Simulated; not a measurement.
# Si58B6 defect cell: relaxing cell and atoms, part 2 of 3

The task, for Si58B6 defect cell: 3 runs in a chain (relaxing cell and atoms).

DFT PBEsol, scalar-relativistic, plane waves, PAW, and further levels as typed in the inputs.

### 3 Relaxing cell and atoms: r2SCAN

Against the reference cell of the series, the lattice is replaced; atoms are rattled by 0.01 Å.

Contents of input.yaml:

```yaml
crystal:
  lattice:
    - [10.8884, 0.0, 0.0]
    - [0.0, 10.8884, 0.0]
    - [0.0, 0.0, 10.8884]
  atoms:
    - { symbol: B, position: [0.5004052271, 0.499696126, 0.0022324411] }
    - { symbol: B, position: [0.7497684764, 0.5001006666, 0.2514533642] }
    - { symbol: B, position: [0.1241649532, 0.3744566358, 0.8751722964] }
    - { symbol: B, position: [0.3746970446, 0.1239045547, 0.3748118397] }
    - { symbol: B, position: [0.3746704484, 0.8755542335, 0.6234710439] }
    - { symbol: B, position: [-0.0006430504, 0.2510574474, 0.2517057887] }
    - { symbol: Si, position: [-0.0013878803, 0.0005922335, -0.0009005987] }
    - { symbol: Si, position: [0.2492130587, -0.0008007413, 0.2496119651] }
    - { symbol: Si, position: [0.2509151389, 0.2506542938, 5.43186e-05] }
    - { symbol: Si, position: [0.1246663322, 0.1250030205, 0.1249027126] }
    - { symbol: Si, position: [0.125728347, 0.3744199592, 0.3749943105] }
    - { symbol: Si, position: [0.3749071786, 0.3749519597, 0.1252288836] }
    - { symbol: Si, position: [0.0001815327, 0.0012259364, 0.4999202127] }
    - { symbol: Si, position: [0.0014341247, 0.249719102, 0.7495612474] }
    - { symbol: Si, position: [0.2500925188, 0.0003264377, 0.7502476143] }
    - { symbol: Si, position: [0.2511865503, 0.2510463824, 0.5004540983] }
    - { symbol: Si, position: [0.1246911059, 0.1249075949, 0.6262980769] }
    - { symbol: Si, position: [0.3752032017, 0.1237961747, 0.8743666974] }
    - { symbol: Si, position: [0.3744696069, 0.3760581947, 0.6249015797] }
    - { symbol: Si, position: [0.0020757015, 0.500603045, 0.0001146237] }
    - { symbol: Si, position: [-0.0004001542, 0.7508928578, 0.2497789288] }
    - { symbol: Si, position: [0.2492431179, 0.500521778, 0.2500117173] }
    - { symbol: Si, position: [0.2510920436, 0.7499324113, -0.002626362] }
    - { symbol: Si, position: [0.1257249609, 0.6232754667, 0.1264132068] }
    - { symbol: Si, position: [0.126672757, 0.8746078107, 0.3739303278] }
    - { symbol: Si, position: [0.3737169152, 0.6258014535, 0.3748143729] }
    - { symbol: Si, position: [0.3744504611, 0.8747764413, 0.1269181098] }
    - { symbol: Si, position: [0.0003186137, 0.500684882, 0.5007135186] }
    - { symbol: Si, position: [0.0009353267, 0.7509747543, 0.7493475015] }
    - { symbol: Si, position: [0.2498023697, 0.4993013112, 0.7493468616] }
    - { symbol: Si, position: [0.2510483705, 0.7495391834, 0.4999273067] }
    - { symbol: Si, position: [0.1243637023, 0.6244550138, 0.6257239245] }
    - { symbol: Si, position: [0.1245909133, 0.8745572167, 0.8754532876] }
    - { symbol: Si, position: [0.3754596519, 0.6257277677, 0.8751568315] }
    - { symbol: Si, position: [0.4983893493, 0.0005788697, 0.0004576698] }
    - { symbol: Si, position: [0.5009350663, 0.249222596, 0.2523151314] }
    - { symbol: Si, position: [0.748868166, 0.0006676401, 0.2500422057] }
    - { symbol: Si, position: [0.7495526132, 0.250749543, -0.0002584678] }
    - { symbol: Si, position: [0.6228549449, 0.1239279615, 0.1254203171] }
    - { symbol: Si, position: [0.6270553668, 0.3736395988, 0.3749844373] }
    - { symbol: Si, position: [0.8763323661, 0.1255573549, 0.3746550266] }
    - { symbol: Si, position: [0.8736940923, 0.3733641754, 0.1243131169] }
    - { symbol: Si, position: [0.4996616495, -0.0020656094, 0.4984445143] }
    - { symbol: Si, position: [0.5002788734, 0.2496243779, 0.7493067571] }
    - { symbol: Si, position: [0.7496257309, -0.0007463216, 0.7508518388] }
    - { symbol: Si, position: [0.7515061479, 0.2519044263, 0.5006518844] }
    - { symbol: Si, position: [0.6256861914, 0.1263437194, 0.6265966063] }
    - { symbol: Si, position: [0.6263456567, 0.3761133715, 0.8744171297] }
    - { symbol: Si, position: [0.8735308232, 0.1258055847, 0.8749138235] }
    - { symbol: Si, position: [0.8749488712, 0.3741831484, 0.623805195] }
    - { symbol: Si, position: [0.5012877619, 0.7504271527, 0.2490218649] }
    - { symbol: Si, position: [0.7503585656, 0.7502806658, 0.0004792711] }
    - { symbol: Si, position: [0.6270510551, 0.6249681293, 0.1238247831] }
    - { symbol: Si, position: [0.6250335611, 0.8744063806, 0.3755038094] }
    - { symbol: Si, position: [0.875193364, 0.6253182302, 0.3744792153] }
    - { symbol: Si, position: [0.8753799262, 0.8745313765, 0.1254750554] }
    - { symbol: Si, position: [0.4997235543, 0.4989728459, 0.5004578484] }
    - { symbol: Si, position: [0.4993515173, 0.7513260728, 0.7504068148] }
    - { symbol: Si, position: [0.7504295445, 0.5000930759, 0.7499454906] }
    - { symbol: Si, position: [0.7478080363, 0.7511224519, 0.4992524962] }
    - { symbol: Si, position: [0.6258782391, 0.6244135864, 0.6248685515] }
    - { symbol: Si, position: [0.6247941021, 0.8740462371, 0.8748423009] }
    - { symbol: Si, position: [0.8754374804, 0.6246196151, 0.873839055] }
    - { symbol: Si, position: [0.8744735539, 0.8752294344, 0.6260536002] }
scf:
  occupations: { method: gaussian, width: 0.1 }
output:
  forces: true
  stress: false
  eigenvalues: true
hamiltonian:
  xc: r2scan
relax:
  f_tol: 0.01
  max_steps: 80
  cell: { stress_tol: 0.05, fix: [shape] }
kpoints:
  mp_grid: { grid: [2, 2, 2], shift: [0.5, 0.5, 0.5] }
```

On the command line:

```bash
$ dft run input.yaml --threads 8 --pin off --max-ram 20480MiB --backend cpu --events-out ev --progress --plain --runs-dir out
```

Output:

```text
Warning: RAYON_NUM_THREADS=8 ignored (pool sized by the plan → 8); use --threads N
Engine: dft, x86_64-unknown-linux-gnu
Pseudopotentials: kind: paw
Pseudopotential: B, paw, valence charge 3, recommended cutoff 500 eV (meta_gga), B.paw
Pseudopotential: Si, paw, valence charge 4, recommended cutoff 500 eV (meta_gga), Si.paw
Functional definition: r2SCAN
  parameter k0 = 0.174
  parameter k1 = 0.065
  parameter a1 = 4.9479
  exchange = r2scan_x(k0 = k0, k1 = k1, a1 = a1)
  correlation = r2scan_c
Crystal: 64 atoms, lattice volume = 1290.899 Å³
Basis set: ecut = 500 eV, 32795 PW (Γ), exchange–correlation on 320×320×320 points (64 copies of the dense FFT grid, shifted against one another)
Bands: 189, of which v1, the nominal top of the filled ones, is band 125 counted from 1 (124 counted from 0)
Symmetry: 1 space group operations
Space group: P1 (ITA 1), of the structure as read, at distance tolerance 1.1e-4 Å
k-points: 4 of 8 (time reversal used)
Non-local potential: B, projectors of the file, l = 0: 2, l = 1: 2, l = 2: 1
Non-local potential: Si, projectors of the file, l = 0: 2, l = 1: 2, l = 2: 2
PAW form: soft (Blöchl's): semilocal exchange-correlation on the pseudo side does not see the compensation charge
PAW frozen core: B, regenerated for the run's functional (the file was generated under x = pbe(κ = 0.804, μ = 0.2195149727645171), c = pbe(β = 0.06672455060314922))
PAW frozen core: Si, regenerated for the run's functional (the file was generated under x = pbe(κ = 0.804, μ = 0.2195149727645171), c = pbe(β = 0.06672455060314922))
PAW one-centre angular grid: B, 302 points (default); XC on 160 Gauss nodes
PAW one-centre angular grid: Si, 302 points (default); XC on 160 Gauss nodes
Initial density: superposition of atomic densities (neutral atoms: chi_scale 0, normalization atom), corrected by the library's trained network
Initial wavefunctions: pseudopotential atomic-orbital guess
Functional: x = r2scan, c = r2scan; τ floored in thin density (d = 2e-4 eV/Å³)
SCF iter   1: F=—  HF=-37990.765676 eV  |F-HF|=—  |Δ(HF+E_count)|=         —  Δρ=4.31e-3  dr2=5.60e-1  dr2_τ=4.69e-1  ethr=1.77e-3  ⟨swp⟩=6.0  Hψ=3587  notcnv=0  defer=136
preconditioner: auto → Kerker (q_TF=auto, 2.075 Å⁻¹)  [metal: Δε(μ)=0.022 eV  Ē_g=8.167 eV  σ=0.100 eV  W_gap=0.12  n_scr=178 (ndim 8)  ℏωp=16.3 eV  f_vac=0.000  D(μ)=19.57/eV (n_scr^D=92)]
SCF iter   2: F=—  HF=-37991.100270 eV  |F-HF|=—  |Δ(HF+E_count)|=   3.35e-1  Δρ=2.67e-3  dr2=1.89e-1  dr2_τ=6.78e-4  ethr=2.24e-4  ⟨swp⟩=3.0  Hψ=1327  notcnv=0  defer=226
SCF iter   3: F=—  HF=-37991.056366 eV  |F-HF|=—  |Δ(HF+E_count)|=   4.39e-2  Δρ=4.52e-4  dr2=4.77e-3  dr2_τ=1.51e-4  ethr=7.57e-5  ⟨swp⟩=3.0  Hψ=995  notcnv=0  defer=226
SCF iter   4: F=—  HF=-37991.056954 eV  |F-HF|=—  |Δ(HF+E_count)|=   5.88e-4  Δρ=1.67e-4  dr2=9.22e-4  dr2_τ=1.42e-5  ethr=1.91e-6  ⟨swp⟩=2.0  Hψ=896  notcnv=0  defer=226
SCF iter   5: F=—  HF=-37991.056979 eV  |F-HF|=—  |Δ(HF+E_count)|=   2.57e-5  Δρ=5.85e-5  dr2=8.09e-5  dr2_τ=2.47e-6  ethr=3.69e-7  ⟨swp⟩=2.2  Hψ=866  notcnv=0  defer=226
SCF iter   6: F=—  HF=-37991.056952 eV  |F-HF|=—  |Δ(HF+E_count)|=   2.77e-5  Δρ=1.76e-5  dr2=7.32e-6  dr2_τ=1.32e-7  ethr=3.24e-8  ⟨swp⟩=2.8  Hψ=1229  notcnv=0  defer=226
SCF iter   7: F=—  HF=-37991.056953 eV  |F-HF|=—  |Δ(HF+E_count)|=   1.08e-6  Δρ=4.36e-6  dr2=1.38e-6  dr2_τ=1.44e-8  ethr=2.93e-9  ⟨swp⟩=2.8  Hψ=999  notcnv=0  defer=226
SCF iter   8: F=—  HF=-37991.056953 eV  |F-HF|=—  |Δ(HF+E_count)|=   2.93e-8  Δρ=1.75e-6  dr2=1.85e-7  dr2_τ=2.75e-9  ethr=5.52e-10  ⟨swp⟩=3.0  Hψ=946  notcnv=0  defer=226
SCF iter   9: F=-37991.056953 eV  HF=-37991.056953 eV  |F-HF|=7.92e-9  |Δ(HF+E_count)|=   2.75e-9  Δρ=6.10e-7  dr2=1.37e-8  dr2_τ=4.52e-10  ethr=4.00e-11  ⟨swp⟩=15.5  Hψ=4895  notcnv=0
SCF 1 converged in 9 iterations: F = -37991.056953 eV  dr2 = 1.37e-8
[... 124 lines left out ...]
    - { symbol: Si, position: [0.000668685476698788, 0.0072492103836538134, 0.49720495066684883] }
    - { symbol: Si, position: [0.018458300707074663, 0.26352250393448456, 0.7630640007641447] }
    - { symbol: Si, position: [0.2649519098092577, -0.012367834761363125, 0.7340799943338308] }
    - { symbol: Si, position: [0.26108210549485517, 0.2364653502872245, 0.4831469570061415] }
    - { symbol: Si, position: [0.13136090864073927, 0.12816520134642675, 0.6263431425906059] }
    - { symbol: Si, position: [0.3669386151312736, 0.127374595271659, 0.874532974920998] }
    - { symbol: Si, position: [0.3685572068128054, 0.3727631878050895, 0.6230057670688588] }
    - { symbol: Si, position: [0.009114037537886132, 0.48024158883493656, -0.007009402154742768] }
    - { symbol: Si, position: [-0.00070034836044916, 0.7455728944000397, 0.2525187227743679] }
    - { symbol: Si, position: [0.2511735628193216, 0.4945505571100234, 0.2491948770687324] }
    - { symbol: Si, position: [0.25543199429788377, 0.7467123291338413, -0.00048492569496340023] }
    - { symbol: Si, position: [0.12328236247656245, 0.6194840689975315, 0.1213723410807273] }
    - { symbol: Si, position: [0.13103458026630035, 0.8765802120712879, 0.3766813347988853] }
    - { symbol: Si, position: [0.3725971964598049, 0.6275937202783719, 0.37732404763007577] }
    - { symbol: Si, position: [0.3732133498868434, 0.8781081751459465, 0.1314507040340034] }
    - { symbol: Si, position: [0.0008449063373555691, 0.49817010956840674, 0.49307288712976427] }
    - { symbol: Si, position: [0.001538106019439254, 0.7494474412263007, 0.749659592910654] }
    - { symbol: Si, position: [0.24027336184984116, 0.4868148475608009, 0.7677548858127721] }
    - { symbol: Si, position: [0.26353430182931364, 0.76387309944523, 0.5159306314304364] }
    - { symbol: Si, position: [0.13115853697945107, 0.6216059896938432, 0.6256829738859234] }
    - { symbol: Si, position: [0.13107875841492045, 0.8776682810229548, 0.8734923761123852] }
    - { symbol: Si, position: [0.3896017391660169, 0.6100069239354181, 0.8861293176964531] }
    - { symbol: Si, position: [0.4977978485191659, 0.001878459953785009, -0.0007035866962881171] }
    - { symbol: Si, position: [0.4857283904682814, 0.2417711012657478, 0.26279775446268194] }
    - { symbol: Si, position: [0.7520818866630398, 0.0038991991441140357, 0.2534535693920057] }
    - { symbol: Si, position: [0.7510191084165206, 0.2581763819546112, 0.006355586560115371] }
    - { symbol: Si, position: [0.6219540695374371, 0.12904160075038015, 0.12911687797866542] }
    - { symbol: Si, position: [0.6359130620795922, 0.3833648723474661, 0.3576614147433545] }
    - { symbol: Si, position: [0.889178889735253, 0.14214216692668838, 0.3597568319016793] }
    - { symbol: Si, position: [0.8779562570757388, 0.3754904377045123, 0.14828288838586168] }
    - { symbol: Si, position: [0.47250870229878533, 0.0007036397642206459, 0.4996376558969998] }
    - { symbol: Si, position: [0.5009046045089788, 0.25358667645076427, 0.7530838796672349] }
    - { symbol: Si, position: [0.7489657139564047, 0.002159994562473569, 0.7485610526142245] }
    - { symbol: Si, position: [0.7514488699283145, 0.2514054834749652, 0.495062760183982] }
    - { symbol: Si, position: [0.6185893278831369, 0.12376746587566646, 0.618029139482934] }
    - { symbol: Si, position: [0.612532803232676, 0.3887945160583918, 0.8926078132349642] }
    - { symbol: Si, position: [0.8775424724790978, 0.13184192619828075, 0.8756979415544062] }
    - { symbol: Si, position: [0.8776648965481679, 0.3740854420726977, 0.6291331846602639] }
    - { symbol: Si, position: [0.5062509074305878, 0.7427381752874775, 0.24489851527533893] }
    - { symbol: Si, position: [0.7442259374516468, 0.7407407597044311, 0.003734526106427002] }
    - { symbol: Si, position: [0.6272343086281631, 0.593148099265174, 0.12532410166953833] }
    - { symbol: Si, position: [0.6181210695859717, 0.8795414898437725, 0.3778409890919085] }
    - { symbol: Si, position: [0.8583794620469835, 0.6066977694627094, 0.3574574969945283] }
    - { symbol: Si, position: [0.8737547763646379, 0.87350331159326, 0.12400345905595625] }
    - { symbol: Si, position: [0.5020498651167746, 0.49651796586697095, 0.497172577017946] }
    - { symbol: Si, position: [0.4813462276516686, 0.7605275369296305, 0.7383338312131739] }
    - { symbol: Si, position: [0.7448636850904508, 0.500033675388748, 0.7534931361325624] }
    - { symbol: Si, position: [0.7491158217753938, 0.7461066016678349, 0.49336199831938543] }
    - { symbol: Si, position: [0.6202022807273108, 0.6289386052843133, 0.6262990845141307] }
    - { symbol: Si, position: [0.6210508646995206, 0.8703613095771722, 0.8723390287670788] }
    - { symbol: Si, position: [0.8790054023400993, 0.6195970529479045, 0.8792817666427448] }
    - { symbol: Si, position: [0.874888519086934, 0.874742651422839, 0.6202422994527793] }
```

Wall time 5 min (8 threads of Intel Xeon Platinum 8259CL at 2.50GHz (Skylake/Cascade Lake), shared host); peak memory 6.9 GiB.

Step by step:

```
step  energy from step 1 (eV/cell)  largest force component (eV/Å)  pressure (GPa)  volume (Å³)
   1                        0.0000                          2.2377           -4.92      1290.90
   2                       -6.9797                          1.1749           -1.62      1216.67
   3                       -8.2223                          0.5575            1.17      1171.74
   4                       -8.5256                          0.2595           -0.05      1186.97
   5                       -8.5728                          0.0333            0.00      1185.98
   6                       -8.5741                          0.0156            0.00      1185.95
   7                       -8.5742                          0.0023            0.00      1185.94
   8                       -8.5671                          0.0023            0.01      1185.94
```

Step 1 is the start. Step 8 repeats the geometry before it on a plane-wave basis chosen anew for that cell, so its energy need not be comparable with the rows above.

|  | before | after | change |
| --- | --- | --- | --- |
| a (Å) | 10.888 | 10.585 | -2.8 % |
| b (Å) | 10.888 | 10.585 | -2.8 % |
| c (Å) | 10.888 | 10.585 | -2.8 % |
| volume (Å³/atom) | 20.17 | 18.53 | -8.1 % |
| shortest distance (Å) | 2.319 | 2.036 | -12.2 % |
| space group (0.01 Å) | P1 | P1 | same |

[end of part 2 of 3]
